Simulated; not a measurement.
# ZnH (F-43m): further runs

One crystal, ZnH, is run at these levels: LDA; tasks: relaxation of cell and atoms.

Program: an electronic-structure code. These are calculated values, not measurements. Logs are shortened: lines on timing, memory, paths and dates and some standing lists are left out, and cuts for length are marked.

## Step 1: The structure

Symmetry: F-43m, No. 216, cubic system. The conventional cell has a = 4.669 Å, b = 4.669 Å, c = 4.669 Å, α = 90.00°, β = 90.00°, γ = 90.00°. Around Zn (site symmetry -43m) lie 4 H at 2.02 Å. H (site symmetry -43m) has 4 Zn at 2.02 Å as nearest neighbours.

The cell was built by a generator and needn't be a form met in nature.

## Step 2: Relaxation of cell and atoms, LDA, target pressure 5 GPa, at which the enthalpy is minimised

Input file input.yaml:

```yaml
crystal:
  lattice:
    - [0.0, 2.33470761, 2.33470761]
    - [2.33470761, 0.0, 2.33470761]
    - [2.33470761, 2.33470761, 0.0]
  atoms:
    - { symbol: Zn, position: [0.0, 0.0, 0.0] }
    - { symbol: H, position: [0.25, 0.25, 0.25] }
hamiltonian:
  xc: lda
  pseudopotentials: { kind: paw }
kpoints:
  mp_grid: { grid: [10, 10, 10] }
scf:
  occupations: { method: fermi_dirac, width: 0.05 }
output:
  forces: true
  stress: true
  eigenvalues: true
  write_density: true
  write_potential: true
  elf: true
  volumetric_format: npy
relax:
  f_tol: 0.01
  max_steps: 40
  cell: { stress_tol: 0.05, p_target: 5.0 }
```

Potentials or basis: built-in PAW.

On the command line:

```sh
dft run input.yaml --threads 2 --pin off --max-ram 5632MiB --backend cpu --events-out ev --progress --plain --runs-dir out
```

The log of the run:

```text
Warning: RAYON_NUM_THREADS=2 ignored (pool sized by the plan → 2); use --threads N
Engine: dft, aarch64-unknown-linux-gnu
Pseudopotentials: kind: paw
Pseudopotential: Zn, paw, valence charge 12, recommended cutoff 420 eV (normal), Zn.paw
Pseudopotential: H, paw, valence charge 1, recommended cutoff 420 eV (normal), H.paw
Functional definition: SPW92
  exchange = slater_x
  correlation = pw_c
Crystal: 2 atoms, lattice volume = 25.452 Å³
Basis set: ecut = 420 eV, 531 PW (Γ)
Bands: 11, of which v1, the nominal top of the filled ones, is band 7 counted from 1 (6 counted from 0)
Symmetry: 24 space group operations
Space group: F-43m (ITA 216), of the structure as read, at distance tolerance 2.9e-5 Å
k-points: 47 of 1000 (time reversal used)
Non-local potential: Zn, projectors of the file, l = 0: 2, l = 1: 2, l = 2: 3, l = 3: 1
Non-local potential: H, projectors of the file, l = 0: 2, l = 1: 1
PAW form: soft (Blöchl's): semilocal exchange-correlation on the pseudo side does not see the compensation charge
PAW frozen core: Zn, regenerated for the run's functional, and the local potential with it (the file was generated under x = pbe(κ = 0.804, μ = 0.2195149727645171), c = pbe(β = 0.06672455060314922))
PAW one-centre angular grid: Zn, 590 points (default); XC on 64 Gauss nodes
PAW one-centre angular grid: H, 110 points (default); XC on 64 Gauss nodes
Initial density: superposition of atomic densities (neutral atoms: chi_scale 0, normalization atom), corrected by the library's trained network
Initial wavefunctions: pseudopotential atomic-orbital guess
Functional: x = slater, c = lda
SCF iter   1: F=—  HF=-3260.788514 eV  |F-HF|=—  |Δ(HF+E_count)|=         —  Δρ=1.59e-2  dr2=4.72e-2  ethr=1.77e-3  ⟨swp⟩=5.8  Hψ=3141  notcnv=0
preconditioner: auto → none  [insulator: Δε(μ)=0.138 eV  Ē_g=13.943 eV  σ=0.050 eV  W_gap=0.59  n_scr=8 (ndim 8)  ℏωp=26.5 eV  f_vac=0.000  D(μ)=0.49/eV (n_scr^D=0)  ε∞_Penn≈4.6]
SCF iter   2: F=—  HF=-3260.771892 eV  |F-HF|=—  |Δ(HF+E_count)|=   1.66e-2  Δρ=3.70e-3  dr2=2.69e-3  ethr=3.63e-4  ⟨swp⟩=2.0  Hψ=1087  notcnv=0  defer=16
SCF iter   3: F=—  HF=-3260.771308 eV  |F-HF|=—  |Δ(HF+E_count)|=   5.84e-4  Δρ=2.98e-3  dr2=1.12e-3  ethr=2.07e-5  ⟨swp⟩=2.0  Hψ=951  notcnv=0  defer=16
SCF iter   4: F=—  HF=-3260.770896 eV  |F-HF|=—  |Δ(HF+E_count)|=   4.12e-4  Δρ=4.90e-4  dr2=2.78e-5  ethr=8.60e-6  ⟨swp⟩=2.0  Hψ=757  notcnv=0  defer=16
SCF iter   5: F=—  HF=-3260.770893 eV  |F-HF|=—  |Δ(HF+E_count)|=   3.34e-6  Δρ=1.41e-5  dr2=3.22e-8  ethr=2.14e-7  ⟨swp⟩=1.1  Hψ=563  notcnv=0  defer=16
SCF iter   6: F=-3260.770893 eV  HF=-3260.770893 eV  |F-HF|=3.98e-10  |Δ(HF+E_count)|=   2.00e-8  Δρ=3.52e-6  dr2=1.64e-9  ethr=2.47e-10  ⟨swp⟩=9.6  Hψ=3526  notcnv=0
SCF 1 converged in 6 iterations: F = -3260.770893 eV  dr2 = 1.64e-9
relax step   1: F+E_penalty+E_count = -3260.77089291 eV  Δ(F+E_penalty+E_count) = +0.000e0 eV  max|allowed force component| = 2.955e-16 eV/Å  Δτ_max = 0.0000 Å  P = -9.663 GPa  Ω = 25.452 Å³  (6 SCF iters, dr2 threshold 1.00e-7 eV, accepted)
[... 53 lines left out ...]
SCF iter   2: F=—  HF=-3260.969815 eV  |F-HF|=—  |Δ(HF+E_count)|=   6.39e-6  Δρ=3.35e-4  dr2=5.77e-6  ethr=3.94e-8  ⟨swp⟩=2.0  Hψ=801  notcnv=0
SCF iter   3: F=—  HF=-3260.969818 eV  |F-HF|=—  |Δ(HF+E_count)|=   2.73e-6  Δρ=1.18e-4  dr2=9.57e-7  ethr=3.94e-8  ⟨swp⟩=2.0  Hψ=778  notcnv=0
SCF iter   4: F=—  HF=-3260.969817 eV  |F-HF|=—  |Δ(HF+E_count)|=   3.53e-7  Δρ=9.89e-6  dr2=3.11e-9  ethr=7.36e-9  ⟨swp⟩=2.0  Hψ=810  notcnv=0
SCF iter   5: F=—  HF=-3260.969817 eV  |F-HF|=—  |Δ(HF+E_count)|=   4.08e-9  Δρ=4.87e-7  dr2=1.21e-11  ethr=1.00e-12  ⟨swp⟩=4.7  Hψ=2514  notcnv=0
SCF iter   6: F=-3260.969817 eV  HF=-3260.969817 eV  |F-HF|=9.09e-13  |Δ(HF+E_count)|=  9.09e-13  Δρ=8.51e-8  dr2=1.91e-13  ethr=1.00e-12  ⟨swp⟩=5.0  Hψ=1902  notcnv=0
SCF 6 converged in 6 iterations: F = -3260.969817 eV  dr2 = 1.91e-13
relax step   6: F+E_penalty+E_count = -3260.96981744 eV  Δ(F+E_penalty+E_count) = +2.812e-3 eV  max|allowed force component| = 1.481e-16 eV/Å  Δτ_max = 0.0000 Å  P = +4.955 GPa  Ω = 18.426 Å³  stress off target by 4.53e-2 GPa  SCF on the basis re-selected at this cell (its energy is not comparable with the rows above)  (6 SCF iters)
basis re-selected at this cell: Δ(F+E_penalty+E_count) = +2.812e-3 eV, ΔP = -0.055 GPa vs the last step (what re-selecting the basis moved, of the pressure what is left beyond the Pulay correction that the steps carried, after the strain that the cell walked since its last selection, with what the two solves' SCF thresholds leave and, on support functions, any second-order correction that the steps lacked; it is no measure of the basis error at this ecutwfc). The dense FFT grid was sized anew with the basis: this SCF ran on 20×20×20 points, the steps before it on 24×24×24, so part of this shift can come from that change (see relax.cell in the input reference). This SCF's stress stands 4.53e-2 GPa from its target on what of the cell is left free (relax.cell.stress_tol is 5.00e-2 GPa) and its largest allowed force component is 1.48e-16 eV/Å (relax.f_tol is 1.00e-2 eV/Å): within both
SCF converged after 6 iterations
Free energy (F): -3260.969817 eV
Harris-Foulkes:  -3260.969817 eV  (|F-HF|=9.09e-13)
Internal energy: -3260.961434 eV  (E = F + TS)
E sigma→0 (E₀):  -3260.965626 eV
Entropy (-TS):   -0.008383 eV (-4.192 meV/atom)
Fermi energy:    9.666558 eV
--- Per-component energies (eV) ---
  E_band       = 28.739568
  E_kinetic    = 145.675623
  E_local      = -1627.079558  (includes V_loc(G=0)·N_el)
  E_nonlocal   = 615.251272
  E_hartree    = 677.282579
  E_xc         = -145.329288
  E_vxc        = -66.207887  (∫ρ·V_xc dr)
  E_paw        = -1753.648917  (= ΣΔE_a)
  E_vpaw       = -393.463446  (= ΣTr[D̂ρ^β])
  E_aug_tail   = -0.001592  (compensation charges beyond the density's cutoff)
  E_ewald      = -1174.668695
  E_core_change = 1.557141  (= ΣΔE_core)
  E_smearing   = -0.008383  (= −TS)
  E_closure    = -0.000000  (closes the sum)
  Σ components = -3260.969817   (vs F -3260.969817, Δ=0.00e0)
--- Forces (eV/Å), atoms counted from 1 ---
  atom   1  Zn     0.00000000     0.00000000    -0.00000000
  atom   2  H     -0.00000000    -0.00000000    -0.00000000
  max |Σ_I F_I| component: 2.96e-16 eV/Å
--- Stress (GPa, compression-positive) ---
        4.954740       0.000000       0.000000
        0.000000       4.954740      -0.000000
        0.000000      -0.000000       4.954740
  P = ⅓ Tr σ = 4.9547 GPa (49.547 kbar)
--- Band table (eV; the first three rows and the last of 47) ---
  k-point 0: bands = ["-2.6549", "1.5096", "1.5096", "1.5096", "1.8563", "1.8563", "16.7359", "23.8500", "23.8500", "23.8500", "25.7608"]
  k-point 1: bands = ["-2.4202", "1.4864", "1.5351", "1.5351", "1.8506", "1.8506", "16.1996", "21.2918", "23.0201", "23.0201", "26.9104"]
  k-point 2: bands = ["-1.7581", "1.4745", "1.5801", "1.5801", "1.8590", "1.8590", "14.0882", "19.5630", "21.9853", "21.9853", "27.6566"]
  k-point 46: bands = ["0.4136", "1.3128", "1.5808", "1.9001", "2.0835", "5.5426", "9.8198", "10.7543", "12.2006", "22.6122", "25.7248"]
--- Relaxed structure (5 steps of the walk, 5 accepted, 1 SCFs on fresh bases) ---
  F+E_penalty+E_count = -3260.96981744 eV   max|allowed force component| = 1.481e-16 eV/Å   (the final SCF, on the basis selected at the relaxed cell)
  cell:  # Å, volume = 18.4258 Å³
    - [-1.345179112138429e-32, 2.0963567453078604, 2.0963567453078604]
    - [2.0963567453078604, 4.80238299707943e-33, 2.0963567453078604]
    - [2.0963567453078604, 2.0963567453078604, -1.1337254283287805e-33]
  atoms:
    - { symbol: Zn, position: [-3.423387680313008e-33, 2.3372526331454272e-33, 3.272153686403598e-33] }
    - { symbol: H, position: [0.25, 0.25, 0.25] }
```

It took 5.4 s on 2 threads of Arm Neoverse V2, shared host; peak memory 0.29 GiB.

Results:

```
Free energy                                            : -3260.9698 eV
Relaxed volume                                         : 9.21 Å³/atom
Relaxed cell                                           : a = 2.965 Å, b = 2.965 Å, c = 2.965 Å, α = 60.00°, β = 60.00°, γ = 60.00°
Space group after relaxing (to 0.05 Å)                 : F-43m (No. 216)
Energy change on relaxing (the enthalpy is what falls) : -99.5 meV/atom
Ionic steps                                            : 6
Pressure after relaxing                                : 5.0 GPa
Band gap on the k mesh                                 : none (metal or under the smearing width)
```

Step by step:
```
step  energy change (eV)  largest force (eV/Å)  volume (Å³)
   1              0.0000                0.0000        25.45
   2             -0.1771                0.0000        21.91
   3             -0.2093                0.0000        18.71
   4             -0.1990                0.0000        18.34
   5             -0.2017                0.0000        18.43
   6             -0.1989                0.0000        18.43
```

Final structure:
```cif
data_structure
_symmetry_space_group_name_H-M 'P 1'
_symmetry_Int_Tables_number 1
_cell_length_a 2.9647
_cell_length_b 2.9647
_cell_length_c 2.9647
_cell_angle_alpha 60.000
_cell_angle_beta 60.000
_cell_angle_gamma 60.000
_cell_volume 18.43
loop_
_atom_site_label
_atom_site_type_symbol
_atom_site_fract_x
_atom_site_fract_y
_atom_site_fract_z
_atom_site_occupancy
Zn1 Zn 0.00000 0.00000 0.00000 1
H1 H 0.25000 0.25000 0.25000 1
```

Caveat: the volume moved by over 15 %; the plane-wave basis is chosen anew once the cell has moved, so the energies of steps on either side of that aren't comparable; the PAW data sets come from PBE, with cores solved anew for the run's functional, which leaves a small shift of forces and pressure.

## Step 3: Relaxation of cell and atoms, LDA, target pressure 10 GPa, at which the enthalpy is minimised

input.yaml, as its differences from that of step 2:

```diff
@@ -19,6 +19,2 @@
   eigenvalues: true
-  write_density: true
-  write_potential: true
-  elf: true
-  volumetric_format: npy
 relax:
@@ -26,2 +22,2 @@
   max_steps: 40
-  cell: { stress_tol: 0.05, p_target: 5.0 }
+  cell: { stress_tol: 0.05, p_target: 10.0 }
```

Potentials or basis: built-in PAW.

On the command line:

```sh
dft run input.yaml --threads 2 --pin off --max-ram 5632MiB --backend cpu --events-out ev --progress --plain --runs-dir out
```

Wall time 5.9 s (2 threads of Arm Neoverse V2, shared host); peak memory 0.28 GiB.

Results (log left out):

```
Free energy                                            : -3260.9276 eV
Relaxed volume                                         : 8.75 Å³/atom
Relaxed cell                                           : a = 2.914 Å, b = 2.914 Å, c = 2.914 Å, α = 60.00°, β = 60.00°, γ = 60.00°
Space group after relaxing (to 0.05 Å)                 : F-43m (No. 216)
Energy change on relaxing (the enthalpy is what falls) : -78.4 meV/atom
Ionic steps                                            : 7
Pressure after relaxing                                : 10.0 GPa
Band gap on the k mesh                                 : none (metal or under the smearing width)
```

Step by step:
```tsv
step	energy change (eV)	largest force (eV/Å)	volume (Å³)
1	0.0000	0.0000	25.45
2	-0.1771	0.0000	21.91
3	-0.2093	0.0000	18.71
4	-0.1252	0.0000	17.02
5	-0.1591	0.0000	17.49
6	-0.1600	0.0000	17.51
7	-0.1567	0.0000	17.51
```

Final structure:
```
Zn H
1.0
     0.00000    2.06085    2.06085
     2.06085    0.00000    2.06085
     2.06085    2.06085    0.00000
Zn H
1 1
Cartesian
  0.0000 0.0000 0.0000
  1.0304 1.0304 1.0304
```

Levels at points of the mesh, in eV from the Fermi level:
```
             k point  band 3  band 4  band 5  band 6  band 7  band 8  band 9  band 10
  (0.00, 0.00, 0.00)   -8.37   -8.37   -7.99   -7.99    7.23   14.69   14.69    14.69
 (0.00, 0.00, -0.50)   -8.34   -7.78   -7.78   -6.23   -3.41    9.48   11.39    11.39
(0.00, -0.50, -0.50)   -7.77   -7.74   -7.74   -5.59   -0.52    5.60    5.60     6.03
```

Caveat: the volume moved by over 15 %; the plane-wave basis is chosen anew once the cell has moved, so the energies of steps on either side of that aren't comparable; the PAW data sets come from PBE, with cores solved anew for the run's functional, which leaves a small shift of forces and pressure.
